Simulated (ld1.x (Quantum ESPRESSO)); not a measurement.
# Protactinium: generating and testing a TM potential, part 2 of 2

Do these settings give a usable potential? It is generated, then checked for transferability, scattering, ghosts and hardness.

ld1.x (Quantum ESPRESSO) 7.5; LDA (PW92), scalar-relativistic. Earlier steps stand in the parts before.

### Step 3. Testing the new file in other configurations

Pa.test.in

```
 &input
   title='Pa', zed=91., rel=1, dft='PW', iswitch=2,
   config='[Rn] 5f2 6d1 7s2 7p0'
 /
 &test
   file_pseudo='Pa.UPF', nconf=10,
   configts(1)='5f2 6s2 6p6 6d1 7s2 7p0',
   configts(2)='5f2 6s2 6p6 6d1 7s1 7p0',
   configts(3)='5f2 6s2 6p6 6d1 7s0 7p0',
   configts(4)='5f2 6s2 6p6 6d0 7s0 7p0',
   configts(5)='5f2 6s2 6p6 6d2 7s1 7p0',
   configts(6)='5f2 6s2 6p6 6d1 7s0 7p2',
   configts(7)='5f2 6s2 6p6 6d0 7s2 7p0',
   configts(8)='5f2 6s2 6p6 6d1 7s0 7p1',
   configts(9)='5f2 6s2 6p6 6d1 7s2 7p0', lsdts(9)=1,
   configts(10)='5f2 6s2 6p6 6d1 7s1 7p0', lsdts(10)=1
 /
```

Launch:

```
$ ld1.x < Pa.test.in > Pa.test.out
```

Pa.test.out, the pseudopotential blocks, each with the warnings that came before it:

```text
     Warning: n=1, l=0 expected 0 nodes, found 1
     Warning: n=3, l=1 expected 1 nodes, found 0
     ---------------------- Testing the pseudopotential ----------------------

     Pa
     scalar relativistic calculation

     atomic number is 91.00   valence charge is 13.00
     dft =PW   lsd =0 sic =0 latt =0  beta=0.20 tr2=1.0E-14
     mesh =1291 r(mesh) = 100.90107 xmin = -7.00 dx = 0.01250

     n l     nl             e AE (Ry)        e PS (Ry)    De AE-PS (Ry)
     4 3     5F   1( 2.00)       -0.18363       -0.18362       -0.00000
     1 0     6S   1( 2.00)       -3.37419       -3.37419       -0.00000
     2 1     6P   1( 6.00)       -1.65575       -1.65576        0.00001
     3 2     6D   1( 1.00)       -0.18387       -0.18387        0.00000
     2 0     7S   1( 2.00)       -0.31746       -0.37989        0.06242  !
     3 1     7P   1( 0.00)       -0.09093       -0.09093        0.00000

     eps = 7.4E-15  iter = 19

     Etot =  -54384.510512 Ry,  -27192.255256 Ha, -739938.960664 eV
     Etotps =   -93.387785 Ry,     -46.693892 Ha,   -1270.605542 eV

     Ekin =      33.102521 Ry,      16.551261 Ha,     450.382748 eV
     Encl =    -183.817429 Ry,     -91.908714 Ha,   -2500.963527 eV
     Ehrt =      73.397542 Ry,      36.698771 Ha,     998.624428 eV
     Ecxc =     -17.130663 Ry,      -8.565332 Ha,    -233.074546 eV
     (Ecc =      -4.275740 Ry,      -2.137870 Ha,     -58.174407 eV)
     Epseu=       1.060244 Ry,       0.530122 Ha,      14.425356 eV

     ---------------------- End of pseudopotential test ----------------------

     ---------------------- Testing the pseudopotential ----------------------

     Pa
     [...]
     n l     nl             e AE (Ry)        e PS (Ry)    De AE-PS (Ry)
     4 3     5F   1( 2.00)       -0.62294       -0.68077        0.05783  !
     1 0     6S   1( 2.00)       -3.81743       -3.87774        0.06030  !
     2 1     6P   1( 6.00)       -2.09765       -2.14646        0.04881  !
     3 2     6D   1( 1.00)       -0.58956       -0.62767        0.03811  !
     2 0     7S   1( 1.00)       -0.69010       -0.81172        0.12161  !
     3 1     7P   1( 0.00)       -0.39981       -0.11994       -0.27987  !

     eps = 1.1E-15  iter = 12

     Etot =  -54384.010726 Ry,  -27192.005363 Ha, -739932.160733 eV
     Etotps =   -92.797638 Ry,     -46.398819 Ha,   -1262.576186 eV
     dEtot_ae =       0.499786 Ry
     dEtot_ps =       0.590147 Ry,   Delta E=      -0.090361 Ry

     [...]
     ---------------------- End of pseudopotential test ----------------------

     ---------------------- Testing the pseudopotential ----------------------

     Pa
     [...]
     n l     nl             e AE (Ry)        e PS (Ry)    De AE-PS (Ry)
     4 3     5F   1( 2.00)       -1.12597       -1.27062        0.14465  !
     1 0     6S   1( 2.00)       -4.32633       -4.47654        0.15021  !
     2 1     6P   1( 6.00)       -2.60180       -2.71862        0.11683  !
     3 2     6D   1( 1.00)       -1.04472       -1.13809        0.09337  !
     2 0     7S   1( 0.00)       -1.09314       -1.31125        0.21811  !
     3 1     7P   1( 0.00)       -0.73785       -0.22135       -0.51649  !

     eps = 2.0E-16  iter =  9

     Etot =  -54383.120593 Ry,  -27191.560297 Ha, -739920.049864 eV
     Etotps =   -91.742124 Ry,     -45.871062 Ha,   -1248.215184 eV
     dEtot_ae =       1.389918 Ry
     dEtot_ps =       1.645661 Ry,   Delta E=      -0.255743 Ry

     [...]
     ---------------------- End of pseudopotential test ----------------------

     Warning: n=3, l=2 expected 0 nodes, found 1
     ---------------------- Testing the pseudopotential ----------------------

     Pa
     [...]
     n l     nl             e AE (Ry)        e PS (Ry)    De AE-PS (Ry)
     4 3     5F   1( 2.00)       -1.80165       -1.96139        0.15974  !
     1 0     6S   1( 2.00)       -5.01370       -5.17561        0.16191  !
     2 1     6P   1( 6.00)       -3.26900       -3.40004        0.13104  !
     3 2     6D   1( 0.00)       -1.62393       -1.74134        0.11740  !
     2 0     7S   1( 0.00)       -1.58192       -1.88319        0.30127  !
     3 1     7P   1( 0.00)       -1.14698       -0.68653       -0.46045  !

     eps = 6.9E-15  iter =  8

     Etot =  -54381.791255 Ry,  -27190.895628 Ha, -739901.963299 eV
     Etotps =   -90.307180 Ry,     -45.153590 Ha,   -1228.691774 eV
     dEtot_ae =       2.719256 Ry
     dEtot_ps =       3.080605 Ry,   Delta E=      -0.361349 Ry

     [...]
     ---------------------- End of pseudopotential test ----------------------

     ---------------------- Testing the pseudopotential ----------------------

     Pa
     [...]
     n l     nl             e AE (Ry)        e PS (Ry)    De AE-PS (Ry)
     4 3     5F   1( 2.00)       -0.12818       -0.16977        0.04159  !
     1 0     6S   1( 2.00)       -3.31391       -3.36068        0.04677  !
     2 1     6P   1( 6.00)       -1.59995       -1.63008        0.03013  !
     3 2     6D   1( 2.00)       -0.15161       -0.16749        0.01589  !
     2 0     7S   1( 1.00)       -0.29596       -0.37415        0.07819  !
     3 1     7P   1( 0.00)       -0.08287       -0.08287        0.00000

     eps = 3.4E-16  iter = 15

     Etot =  -54384.371425 Ry,  -27192.185712 Ha, -739937.068295 eV
     Etotps =   -93.186358 Ry,     -46.593179 Ha,   -1267.864992 eV
     dEtot_ae =       0.139087 Ry
     dEtot_ps =       0.201427 Ry,   Delta E=      -0.062340 Ry

     [...]
     ---------------------- End of pseudopotential test ----------------------

     BEWARE! Errors in PS-KS equations
     Warning: n=2, l=0 expected 1 nodes, found 3
     Warning: n=2, l=1 expected 0 nodes, found 1
     Warning: n=4, l=3 expected 0 nodes, found 1
     ---------------------- Testing the pseudopotential ----------------------

     Pa
     [...]
     n l     nl             e AE (Ry)        e PS (Ry)    De AE-PS (Ry)
     4 3     5F   1( 2.00)       -0.36904       -0.00000       -0.36904  !
     1 0     6S   1( 2.00)       -3.56550       -0.00845       -3.55705  !
     2 1     6P   1( 6.00)       -1.84352       -0.02999       -1.81353  !
     3 2     6D   1( 1.00)       -0.32937       -0.00093       -0.32844  !
     2 0     7S   1( 0.00)       -0.43240       -0.43240        0.00000
     3 1     7P   1( 2.00)       -0.17423       -0.00000       -0.17423  !

     eps = 1.3E-15  iter = 43

     Etot =  -54384.026986 Ry,  -27192.013493 Ha, -739932.381968 eV
     Etotps =    -4.473516 Ry,      -2.236758 Ha,     -60.865284 eV
     dEtot_ae =       0.483525 Ry
     dEtot_ps =      88.914269 Ry,   Delta E=     -88.430744 Ry

     [...]
     ---------------------- End of pseudopotential test ----------------------

     ---------------------- Testing the pseudopotential ----------------------

     Pa
     [...]
     n l     nl             e AE (Ry)        e PS (Ry)    De AE-PS (Ry)
     4 3     5F   1( 2.00)       -0.71326       -0.71172       -0.00154
     1 0     6S   1( 2.00)       -3.91320       -3.90875       -0.00445
     2 1     6P   1( 6.00)       -2.18567       -2.19150        0.00583  !
     3 2     6D   1( 0.00)       -0.64892       -0.66129        0.01237  !
     2 0     7S   1( 2.00)       -0.73228       -0.82799        0.09571  !
     3 1     7P   1( 0.00)       -0.42765       -0.12830       -0.29936  !

     eps = 9.3E-15  iter = 14

     Etot =  -54384.102727 Ry,  -27192.051363 Ha, -739933.412470 eV
     Etotps =   -92.973096 Ry,     -46.486548 Ha,   -1264.963414 eV
     dEtot_ae =       0.407785 Ry
     dEtot_ps =       0.414689 Ry,   Delta E=      -0.006904 Ry

     [...]
     ---------------------- End of pseudopotential test ----------------------

     BEWARE! Errors in PS-KS equations
     ---------------------- Testing the pseudopotential ----------------------

     Pa
     [...]
     n l     nl             e AE (Ry)        e PS (Ry)    De AE-PS (Ry)
     4 3     5F   1( 2.00)       -0.71555       -1.06674        0.35119  !
     1 0     6S   1( 2.00)       -3.91319       -4.27160        0.35840  !
     2 1     6P   1( 6.00)       -2.19065       -2.51878        0.32813  !
     3 2     6D   1( 1.00)       -0.66221       -0.94940        0.28719  !
     2 0     7S   1( 0.00)       -0.74777       -0.97210        0.22433  !
     3 1     7P   1( 1.00)       -0.45074       -0.00000       -0.45074  !

     eps = 9.6E-15  iter = 42

     Etot =  -54383.717831 Ry,  -27191.858916 Ha, -739928.175702 eV
     Etotps =   -91.788280 Ry,     -45.894140 Ha,   -1248.843168 eV
     dEtot_ae =       0.792680 Ry
     dEtot_ps =       1.599505 Ry,   Delta E=      -0.806825 Ry

     [...]
     ---------------------- End of pseudopotential test ----------------------

     ---------------------- Testing the pseudopotential ----------------------

     Pa
     [...]
     n l     nl             e AE (Ry)        e PS (Ry)    De AE-PS (Ry)
     4 3     5F   1( 2.00)       -0.21353       -0.22845        0.01493  !
     1 0     6S   1( 1.00)       -3.40646       -3.41747        0.01101  !
     2 1     6P   1( 3.00)       -1.68630       -1.69125        0.00495
     3 2     6D   1( 1.00)       -0.20448       -0.20256       -0.00193
     2 0     7S   1( 1.00)       -0.33207       -0.39542        0.06335  !
     3 1     7P   1( 0.00)       -0.09711       -0.02913       -0.06798  !
     4 3     5F   2( 0.00)       -0.13420       -0.10844       -0.02576  !
     1 0     6S   2( 1.00)       -3.32127       -3.29849       -0.02278  !
     2 1     6P   2( 3.00)       -1.60643       -1.59451       -0.01191  !
     3 2     6D   2( 0.00)       -0.15246       -0.15357        0.00111
     2 0     7S   2( 1.00)       -0.29530       -0.35373        0.05843  !
     3 1     7P   2( 0.00)       -0.08136       -0.08136        0.00000

     eps = 2.1E-15  iter = 23

     Etot =  -54384.563202 Ry,  -27192.281601 Ha, -739939.677559 eV
     Etotps =   -93.460273 Ry,     -46.730136 Ha,   -1271.591790 eV
     dEtot_ae =      -0.052691 Ry
     dEtot_ps =      -0.072488 Ry,   Delta E=       0.019797 Ry

     [...]
     ---------------------- End of pseudopotential test ----------------------

     ---------------------- Testing the pseudopotential ----------------------

     Pa
     [...]
     n l     nl             e AE (Ry)        e PS (Ry)    De AE-PS (Ry)
     4 3     5F   1( 2.00)       -0.65680       -0.72929        0.07249  !
     1 0     6S   1( 1.00)       -3.85199       -3.92343        0.07143  !
     2 1     6P   1( 3.00)       -2.13225       -2.18449        0.05224  !
     3 2     6D   1( 1.00)       -0.62380       -0.65725        0.03345  !
     2 0     7S   1( 1.00)       -0.72166       -0.84083        0.11917  !
     3 1     7P   1( 0.00)       -0.41992       -0.14833       -0.27160  !
     4 3     5F   2( 0.00)       -0.56637       -0.59002        0.02365  !
     1 0     6S   2( 1.00)       -3.76036       -3.78866        0.02830  !
     2 1     6P   2( 3.00)       -2.03996       -2.07308        0.03312  !
     3 2     6D   2( 0.00)       -0.52933       -0.57488        0.04555  !
     2 0     7S   2( 0.00)       -0.63132       -0.75981        0.12849  !
     3 1     7P   2( 0.00)       -0.35730       -0.10719       -0.25011  !

     eps = 9.1E-15  iter = 20

     Etot =  -54384.100534 Ry,  -27192.050267 Ha, -739933.382632 eV
     Etotps =   -92.907999 Ry,     -46.453999 Ha,   -1264.077721 eV
     dEtot_ae =       0.409978 Ry
     dEtot_ps =       0.479786 Ry,   Delta E=      -0.069808 Ry

     [...]
     ---------------------- End of pseudopotential test ----------------------
```

2 tests gave no usable energy difference (5f2 6s2 6p6 6d1 7s0 7p2; 5f2 6s2 6p6 6d1 7s0 7p1).

Excitation and ionisation energies from 5f2 6s2 6p6 6d1 7s2 7p0, with the error of the potential. Spin-polarised rows fill open shells by Hund's rule and count from the unpolarised reference. A star marks tests that logged a warning.

```csv
valence configuration,charge,ΔE all-electron (eV),error AE − PS (meV)
5f2 6s2 6p6 6d1 7s1 7p0,+1,6.800,-1229
5f2 6s2 6p6 6d1 7s0 7p0,+2,18.911,-3480
5f2 6s2 6p6 6d0 7s0 7p0 *,+3,36.997,-4916
5f2 6s2 6p6 6d2 7s1 7p0,0,1.892,-848
5f2 6s2 6p6 6d0 7s2 7p0,+1,5.548,-94
5f2 6s2 6p6 6d1 7s2 7p0 (spin-polarised),0,-0.717,+269
5f2 6s2 6p6 6d1 7s1 7p0 (spin-polarised),+1,5.578,-950
```

### Step 4. Does it scatter like the atom?

Taken from the files of the generation run. The phase is arctan(r·u′/u) with u = r·R, unwrapped, with energies in Ry. A pole is an energy at which the radial function vanishes at the test radius. The pseudo phase is shifted by a multiple of π to meet the all-electron one at the reference energy. Levels narrower than the energy grid can be missing from the poles. The last column is the largest difference on the grid between −1 and +1 Ry.

```tsv
channel	radius (bohr)	reference (Ry)	poles AE	poles PS	window around the reference with phases within 0.05 rad (Ry)	largest difference near zero (rad)
s	4.09	-3.37	-3.37, 0.48, 4.38	-3.37, 0.13, 2.03	below -0.8	0.689
p	4.09	-1.66	-1.63, 1.43	-1.63, 1.36, 4.96	below 0.1	0.052
d	4.09	-0.18	0.12, 3.00	0.12, 2.75	below 1.1	0.030
f	4.09	-0.18	-0.15, 1.98	-0.15, 2.03	below 3.0	0.033
```

Phases (rad) along the scan:

```tsv
E (Ry)	s AE	s PS	d AE	d PS
-5.00	1.454	1.454	1.460	1.460
-4.48	1.447	1.447	1.453	1.453
-3.96	1.437	1.437	1.445	1.445
-3.44	1.416	1.416	1.436	1.436
-2.92	-1.729	-1.729	1.423	1.423
-2.40	-1.752	-1.752	1.407	1.407
-1.88	-1.786	-1.786	1.383	1.383
-1.36	-1.851	-1.854	1.342	1.342
-0.84	-2.041	-2.073	1.248	1.248
-0.32	-3.715	-4.182	0.368	0.367
0.20	-4.614	-4.746	-1.620	-1.621
0.72	-4.768	-5.002	-1.854	-1.863
1.24	-4.880	-7.270	-2.645	-2.807
1.76	-5.107	-7.785	-4.354	-4.414
2.28	-6.657	-7.904	-4.599	-4.629
2.80	-7.591	-8.029	-4.689	-4.720
3.32	-7.744	-8.543	-4.748	-4.798
3.84	-7.810	-10.628	-4.809	-4.949
4.36	-7.853	-10.866	-4.912	-6.684
4.88	-7.889	-10.940	-5.337	-7.680
```

### Step 5. Cutoff and ghost test in a Bessel basis

A separate test, outside the generator: the pseudo-atom's Hamiltonian at the reference potential is diagonalised in spherical Bessel functions j_l(qr) that vanish at 20 bohr, with q² up to the cutoff.

All-electron valence levels (Ry): 6s -3.3742, 7s -0.3175, 6p -1.6558, 7p -0.0909, 6d -0.1839, 5f -0.1836. The lowest levels of each channel (Ry) by cutoff; the last column sums, over occupied levels, occupation times the distance from the level at 400 Ry. A positive value at high cutoff is not a bound level.

```tsv
cutoff (Ry)	s #1	s #2	p #1	p #2	d #1	f #1	Σ f·Δε (mRy)
8	-3.3354	-0.3716	-1.5803	-0.0879	-0.1817	0.0946	1105.7
12	-3.3644	-0.3740	-1.5927	-0.0883	-0.1838	0.0945	966.0
18	-3.3717	-0.3769	-1.6367	-0.0908	-0.1839	0.0944	681.4
25	-3.3727	-0.3792	-1.6523	-0.0919	-0.1839	0.0941	580.3
35	-3.3741	-0.3798	-1.6532	-0.0919	-0.1839	0.0865	555.7
40	-3.3741	-0.3798	-1.6540	-0.0920	-0.1839	0.0259	429.7
50	-3.3742	-0.3799	-1.6555	-0.0921	-0.1839	-0.1242	120.5
60	-3.3742	-0.3799	-1.6556	-0.0921	-0.1839	-0.1695	28.9
70	-3.3742	-0.3799	-1.6557	-0.0921	-0.1839	-0.1814	5.1
80	-3.3742	-0.3799	-1.6557	-0.0921	-0.1839	-0.1834	0.7
100	-3.3742	-0.3799	-1.6557	-0.0921	-0.1839	-0.1835	0.2
400	-3.3742	-0.3799	-1.6558	-0.0921	-0.1839	-0.1836	0.0
```

The sum stays within 10 mRy from 70 Ry and within 1 mRy from 80 Ry. The sum leaves out empty levels, which can need more. Ghost test: no level below the all-electron spectrum of its channel (s, p, d, f tested).

### Step 6. What came out

What follows sums up all 2 parts.

```
                                                quantity                                                                                      value
               cutoffs for 10 and 1 mRy, occupied levels                                                                            70 Ry and 80 Ry
                                            bound ghosts                                                                                 none found
                       largest miss of a reference level                                                                               849 meV (7s)
         largest test error (AE − PS), unpolarised tests  -4916 meV, for 5f2 6s2 6p6 6d0 7s0 7p0 (one of 4 tests with a warning) (2 tests unsolved)
largest phase difference near zero energy, channels read                                                                                  0.689 rad
```

What this shows: Already in the reference configuration the 7s level is off by 849 meV; it has no partial wave or projector of its own. By total energies transferability is poor: the largest error is 4916 meV on 37.0 eV, for 5f2 6s2 6p6 6d0 7s0 7p0. Of the tests 2 gave no usable energy difference, which is a warning in itself. It counts as of middling hardness, with 70 Ry needed at the looser tolerance. The slowest occupied level is 5f: taken alone it needs 80 Ry to come within 1 mRy, against 45 Ry for 6p. No bound ghost shows below the valence levels. Near zero energy the largest phase difference among the channels read is 0.69 rad, in the s channel. All of this concerns the isolated atom, not yet a solid.

The run behind this took 4.5 s (wall time) on one thread of Intel Xeon 6975P-C. The machine was shared with other jobs.
